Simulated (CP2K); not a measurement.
# BCNClF (SMILES N#CB(F)Cl): GFN0-xTB

What is the energy change on altering one bond length of BCNClF at GFN0-xTB? 

The results are computed with CP2K 2026.2.

3 further runs of the same task are left out: 2 that didn't finish, 1 set aside as unsound or not needed.

### 1 The structure to begin with

BCNClF: 5 atoms, total charge 0, spin state singlet. As SMILES, `N#CB(F)Cl`. Geometry: relaxed at GFN2-xTB.

Bond lengths: N1–C2 1.146 Å, C2–B3 1.536 Å, B3–F4 1.319 Å, B3–Cl5 1.702 Å. Angles: N1–C2–B3 178.6°, C2–B3–F4 119.8°, C2–B3–Cl5 121.2°, F4–B3–Cl5 119.0°.

### 2 Energy and forces at GFN0-xTB

Contents of molecule.xyz:

```xyz
5

N      1.651750    -0.801580     1.110010
C      0.748180    -0.417220     0.519890
B     -0.448300     0.131090    -0.272210
F     -1.480710    -0.649570    -0.524190
Cl    -0.470920     1.737270    -0.833500
```

Contents of job.inp:

```
&GLOBAL
 PROJECT_NAME job
 RUN_TYPE ENERGY_FORCE
 PRINT_LEVEL MEDIUM
&END

&FORCE_EVAL
 METHOD Quickstep
 &DFT
  ! Quickstep
  &QS
   METHOD XTB
   EPS_DEFAULT 1.0E-10
   &XTB
    GFN_TYPE 0
    CHECK_ATOMIC_CHARGES F
   &END
  &END
  ! no periodic images
  &POISSON
   PERIODIC NONE
   POISSON_SOLVER ANALYTIC
  &END
  ! self-consistent field
  &SCF
   SCF_GUESS ATOMIC
   EPS_SCF 1.0E-06
   MAX_SCF 150
   ADDED_MOS 8
   &DIAGONALIZATION
    ALGORITHM STANDARD
   &END
   &MIXING
    METHOD DIRECT_P_MIXING
    ALPHA 0.4
   &END
   &SMEAR ON
    METHOD FERMI_DIRAC
    ELECTRONIC_TEMPERATURE [K] 300
   &END
  &END
  ! extra output
  &PRINT
   &MOMENTS
    PERIODIC F
    REFERENCE COM
    MAX_MOMENT 1
   &END
   &MO ON
    ENERGIES T
    OCCUPATION_NUMBERS T
    NDIGITS 6
    &EACH
     QS_SCF 0
    &END
    ADD_LAST NUMERIC
   &END
   &HIRSHFELD OFF
   &END
  &END
 &END
 ! structure
 &SUBSYS
  ! vacuum box
  &CELL
   ABC 11.1 10.5 9.9
   PERIODIC NONE
  &END
  &TOPOLOGY
   COORD_FILE_NAME molecule.xyz
   COORD_FILE_FORMAT XYZ
   &CENTER_COORDINATES
   &END
  &END
 &END
 &PRINT
  &FORCES ON
  &END
 &END
&END
```

Launch:

```console
$ OMP_NUM_THREADS=1 cp2k.psmp -i job.inp -o job.out
```

What it wrote:

```text
CP2K| version string:                                       CP2K version 2026.2
 CP2K| Input file name                                                   job.inp

 GLOBAL| Basis set file name                                           BASIS_SET
 GLOBAL| Potential file name                                           POTENTIAL
 GLOBAL| Coordinate file name                                       molecule.xyz
 GLOBAL| Method name                                                        CP2K
 GLOBAL| Project name                                                        job
 GLOBAL| Run type                                                   ENERGY_FORCE
 GLOBAL| FFT library                                                       FFTW3
 GLOBAL| Diagonalization library                                       ScaLAPACK
 GLOBAL| Global print level                                               MEDIUM
 GLOBAL| Total number of message passing processes                             1
 GLOBAL| Number of threads for this process                                    1
 GLOBAL| CPU model name                                                  UNKNOWN

 CELL| Volume [angstrom^3]:                                          1153.845000
 CELL| Vector a [angstrom]:      11.100     0.000     0.000   |a| =    11.100000
 CELL| Vector b [angstrom]:       0.000    10.500     0.000   |b| =    10.500000
 CELL| Vector c [angstrom]:       0.000     0.000     9.900   |c| =     9.900000
 CELL| Angle (b,c), alpha [degree]:                                    90.000000
 CELL| Angle (a,c), beta  [degree]:                                    90.000000
 CELL| Angle (a,b), gamma [degree]:                                    90.000000
 CELL| Numerically orthorhombic:                                             YES
 CELL| Periodicity                                                          NONE

 GENERATE|  Preliminary Number of Bonds generated:                             0
 GENERATE|  Achieved consistency in connectivity generation.

 xTB| Parameter file                                             xTB0_parameters
 xTB| Basis expansion STO-NG                                                   6
 xTB| Basis expansion STO-NG for Hydrogen                                      4
 xTB| Repulsive pair potential accuracy                               0.1000E-09
 xTB| Repulsive enhancement factor                                     -0.090000
 xTB| Halogen interaction potential                                            T
 xTB| Halogen interaction potential cutoff radius                         20.000
 xTB| Nonbonded interactions                                                   F
 xTB| vdW potential type:                                                  DFTD4
 xTB| D4 Dispersion: Parameter                                         dftd3.dat
 xTB| Huckel constants ks kp kd                        2.000     2.487     2.270
 xTB| Huckel constants ksp k2sh                                  2.243     1.124
 xTB| Mataga-Nishimoto exponent                                            2.000
 xTB| Repulsion potential exponent                                         1.500
 xTB| Coordination number scaling kcn(s) kcn(p) kc     0.006    -0.003    -0.005
 xTB| Electronegativity scaling                                            0.000
 xTB| Halogen potential scaling kxr kx2                          1.300     0.440
 xTB| SCC mixer:                                                       NONE
 xTB| tblite accuracy:                                                 1.000E+00
 xTB| tblite SCC mixer damping:                                            0.400
 xTB| tblite SCC mixer iterations:                                           250
 xTB| tblite SCC mixer memory:                                               250
 xTB| tblite SCC mixer solver:                                         GVD
 xTB| tblite SCC mixer omega0:                                         1.000E-02
 xTB| tblite SCC mixer min weight:                                     1.000E+00
 xTB| tblite SCC mixer max weight:                                     1.000E+05
 xTB| tblite SCC mixer weight factor:                                  1.000E-02

 vdW POTENTIAL|                                                   Pair Potential
 vdW POTENTIAL|          DFT-D4(Version 4.0)
 vdW POTENTIAL|          see
 vdW POTENTIAL|          E. Caldeweyher et al, PCCP 22: 8499 (2020)
 vdW POTENTIAL|          E. Caldeweyher et al, JCP 150: 154122 (2019)
 vdW POTENTIAL|          E. Caldeweyher et al, JCP 147: 034112 (2017)

 ATOMIC KIND INFORMATION

  1. Atomic kind: N                                     Number of atoms:       1

     Orbital Basis Set                                           Nitrogen_STO-6G

       Number of orbital shell sets:                                           2
       Number of orbital shells:                                               2
       Number of primitive Cartesian functions:                               12
       Number of Cartesian basis functions:                                    4
       Number of spherical basis functions:                                    4
       Norm type:                                                              2

     AE Potential information for                                       Nitrogen
       Gaussian exponent of the core charge distribution:               3.555556
       Electronic configuration (s p d ...):                       2   3   0   0

  2. Atomic kind: C                                     Number of atoms:       1

     Orbital Basis Set                                             Carbon_STO-6G

       Number of orbital shell sets:                                           2
       Number of orbital shells:                                               2
       Number of primitive Cartesian functions:                               12
       Number of Cartesian basis functions:                                    4
       Number of spherical basis functions:                                    4
       Norm type:                                                              2

     AE Potential information for                                         Carbon
       Gaussian exponent of the core charge distribution:               3.373250
       Electronic configuration (s p d ...):                       2   2   0   0

  3. Atomic kind: B                                     Number of atoms:       1

     Orbital Basis Set                                              Boron_STO-6G

       Number of orbital shell sets:                                           2
       Number of orbital shells:                                               2
       Number of primitive Cartesian functions:                               12
       Number of Cartesian basis functions:                                    4
       Number of spherical basis functions:                                    4
       Norm type:                                                              2

     AE Potential information for                                          Boron
       Gaussian exponent of the core charge distribution:               2.974420
       Electronic configuration (s p d ...):                       2   1   0   0

  4. Atomic kind: F                                     Number of atoms:       1

     Orbital Basis Set                                           Fluorine_STO-6G

       Number of orbital shell sets:                                           2
       Number of orbital shells:                                               2
       Number of primitive Cartesian functions:                               12
       Number of Cartesian basis functions:                                    4
       Number of spherical basis functions:                                    4
       Norm type:                                                              2

     AE Potential information for                                       Fluorine
       Gaussian exponent of the core charge distribution:               3.858025
       Electronic configuration (s p d ...):                       2   5   0   0

  5. Atomic kind: Cl                                    Number of atoms:       1

     Orbital Basis Set                                           Chlorine_STO-6G

       Number of orbital shell sets:                                           3
       Number of orbital shells:                                               3
       Number of primitive Cartesian functions:                               18
       Number of Cartesian basis functions:                                   10
       Number of spherical basis functions:                                    9
       Norm type:                                                              2

     AE Potential information for                                       Chlorine
       Gaussian exponent of the core charge distribution:               2.040608
       Electronic configuration (s p d ...):                       2   5   0   0

 MOLECULE KIND INFORMATION

 All atoms are their own molecule, skipping detailed information

 TOTAL NUMBERS AND MAXIMUM NUMBERS

  Total number of            - Atomic kinds:                                   5
                             - Atoms:                                          5
                             - Shell sets:                                    11
                             - Shells:                                        11
                             - Primitive Cartesian functions:                 66
                             - Cartesian basis functions:                     26
                             - Spherical basis functions:                     25

  Maximum angular momentum of the orbital basis functions:                     2

 MODULE QUICKSTEP: ATOMIC COORDINATES IN ANGSTROM

   Atom Kind Element         X             Y             Z       Z(eff)     Mass
      1    1 N     7      7.116230      3.980575      5.921755   5.0000  14.0067
      2    2 C     6      6.212660      4.364935      5.331635   4.0000  12.0107
      3    3 B     5      5.016180      4.913245      4.539535   3.0000  10.8110
      4    4 F     9      3.983770      4.132585      4.287555   7.0000  18.9984
      5    5 Cl   17      4.993560      6.519425      3.978245   7.0000  35.4530

                        added MOs                                         8    0
                        --------------------------------------------------------
                        Smear method:                                FERMI_DIRAC
                        Electronic temperature [K]:                        300.0
                        Electronic temperature [a.u.]:                  9.50E-04
                        Accuracy threshold:                             1.00E-10
                        --------------------------------------------------------
                        No outer SCF

 PW_GRID| Information for grid number                                          1
 PW_GRID| Cutoff [a.u.]                                                      1.0
 PW_GRID| spherical cutoff:                                                   NO
 PW_GRID|   Bounds   1             -4       4                Points:           9
 PW_GRID|   Bounds   2             -4       4                Points:           9
 PW_GRID|   Bounds   3             -4       4                Points:           9
 PW_GRID| Volume element (a.u.^3)   10.68         Volume (a.u.^3)      7786.5321
 PW_GRID| Grid span                                                    FULLSPACE

 POISSON| Solver                                                        ANALYTIC
 POISSON| Periodicity                                                       NONE

 EEQ| Molecular solver time[s]                                             0.000

 Extrapolation method: initial_guess

 Number of electrons:                                                         26
 Number of occupied orbitals:                                                 13
 Number of molecular orbitals:                                                21

 Number of orbital functions:                                                 25
 Number of independent orbital functions:                                     25

 MO| EIGENVALUES AND OCCUPATION NUMBERS
 MO|
 MO|  Index      Eigenvalue [a.u.]        Eigenvalue [eV]             Occupation
 MO|      1              -0.970355             -26.404715               2.000000
 MO|      2              -0.817895             -22.256062               2.000000
 MO|      3              -0.725632             -19.745440               2.000000
[... 17 lines of this table left out ...]
 MO|     21              -0.024356              -0.662772               0.000000
 MO| Sum:                                                              26.000000
 MO| E(Fermi):           -0.320310 a.u.         -8.716067 eV
 MO| Band gap:            0.146315 a.u.          3.981442 eV

 Diagonalization                       Time:      0.00            -14.5853163933
  Core Hamiltonian energy:                                    -14.65640764835033
  Repulsive potential energy:                                   0.12106189337474
  SRB Correction energy:                                       -0.03224965893513
  Charge equilibration energy:                                 -0.04877368231572
  Dispersion energy:                                           -0.00119695598104
  Electronic entropic energy:                                  -0.00000000000000
  Fermi energy:                                                -0.32030958184456

  Total energy:                                               -14.58531639327235

 MULLIKEN POPULATION ANALYSIS

  # Atom   Element   Kind        Atomic population                    Net charge
       1     N          1                 5.520579                     -0.520579
       2     C          2                 3.824105                      0.175895
       3     B          3                 1.934568                      1.065432
       4     F          4                 7.353468                     -0.353468
       5     Cl         5                 7.367280                     -0.367280
 # Total charge                          26.000000                     -0.000000

 TB_DIPOLE| Dipole type                                             non-periodic
 TB_DIPOLE| Ref. Point [Bohr]       9.96300975       9.74973729       8.66516752
 TB_DIPOLE| Moment [a.u.]          -0.96292362       0.14192745      -0.53859475
 TB_DIPOLE| Moment [Debye]         -2.44750748       0.36074356      -1.36897118
 TB_DIPOLE| Derivative [a.u.]       0.00000000       0.00000000       0.00000000

 MO| EIGENVALUES AND OCCUPATION NUMBERS
 MO|
 MO|  Index      Eigenvalue [a.u.]        Eigenvalue [eV]             Occupation
 MO|      1              -0.970355             -26.404715               2.000000
 MO|      2              -0.817895             -22.256062               2.000000
 MO|      3              -0.725632             -19.745440               2.000000
[... 17 lines of this table left out ...]
 MO|     21              -0.024356              -0.662772               0.000000
 MO| Sum:                                                              26.000000
 MO| E(Fermi):           -0.320310 a.u.         -8.716067 eV
 MO| Band gap:            0.146315 a.u.          3.981442 eV

 EEQ| Molecular solver time[s]                                             0.000
 EEQ| Molecular solver time[s]                                             0.000

 ENERGY| Total FORCE_EVAL ( QS ) energy [hartree]            -14.585316393272347

 FORCES| Atomic forces [hartree/bohr]
 FORCES|   Atom     x               y               z               |f|
 FORCES|      1  1.51984753E-02 -5.83933186E-03  9.68061645E-03   1.89421694E-02
 FORCES|      2 -2.37873137E-02  6.76802536E-03 -1.43316059E-02   2.85838659E-02
 FORCES|      3  2.72896079E-02  1.69873689E-02  7.96224858E-03   3.31163223E-02
 FORCES|      4 -2.04598713E-02 -2.12173994E-02 -3.04679000E-03   2.96322004E-02
 FORCES|      5  1.75910178E-03  3.30133708E-03 -2.64469093E-04   3.75009460E-03
 FORCES| Sum    -5.94142791E-17 -2.68448458E-16  5.55653613E-17
 FORCES| Total atomic force                                       2.80503370E-16

 MEMORY| Estimated peak process memory [MiB]                                 140

 -------------------------------------------------------------------------------
 ----                             MULTIGRID INFO                            ----
 -------------------------------------------------------------------------------
 total grid count     :          4422              cutoff [a.u.]            1.00

 -------------------------------------------------------------------------------
 -                                                                             -
 -                                T I M I N G                                  -
 -                                                                             -
 -------------------------------------------------------------------------------
 SUBROUTINE                       CALLS  ASD         SELF TIME        TOTAL TIME
                                MAXIMUM       AVERAGE  MAXIMUM  AVERAGE  MAXIMUM
 CP2K                                 1  1.0    0.004    0.004    0.033    0.033
 qs_init_subsys                       1  2.0    0.004    0.004    0.017    0.017
 parser_read_line                   960  3.0    0.000    0.000    0.009    0.009
 parser_read_line_low                 6  4.5    0.009    0.009    0.009    0.009
 qs_forces                            1  2.0    0.000    0.000    0.009    0.009
 qs_energies                          1  3.0    0.000    0.000    0.007    0.007
 cp_dbcsr_plus_fm_fm_t                3  7.0    0.000    0.000    0.003    0.003
 topology_control                     1  2.0    0.000    0.000    0.003    0.003
 build_gfn0_xtb_matrices              2  4.0    0.002    0.002    0.002    0.002
 dbcsr_multiply_generic               3  8.0    0.000    0.000    0.002    0.002
 init_scf_run                         1  4.0    0.000    0.000    0.002    0.002
 qs_env_setup                         1  3.0    0.000    0.000    0.002    0.002
 coordinate_control                   1  3.0    0.000    0.000    0.002    0.002
 coordinate_control_READ_COORDI       1  4.0    0.000    0.000    0.002    0.002
 scf_c_write_parameters               1  3.0    0.002    0.002    0.002    0.002
 -------------------------------------------------------------------------------

 -------------------------------------------------------------------------------
```

Run time: 0.45 s. Hardware: 1 thread of Arm Neoverse N1, shared host; peak memory 0.14 GiB.

[end of part 1 of 2]
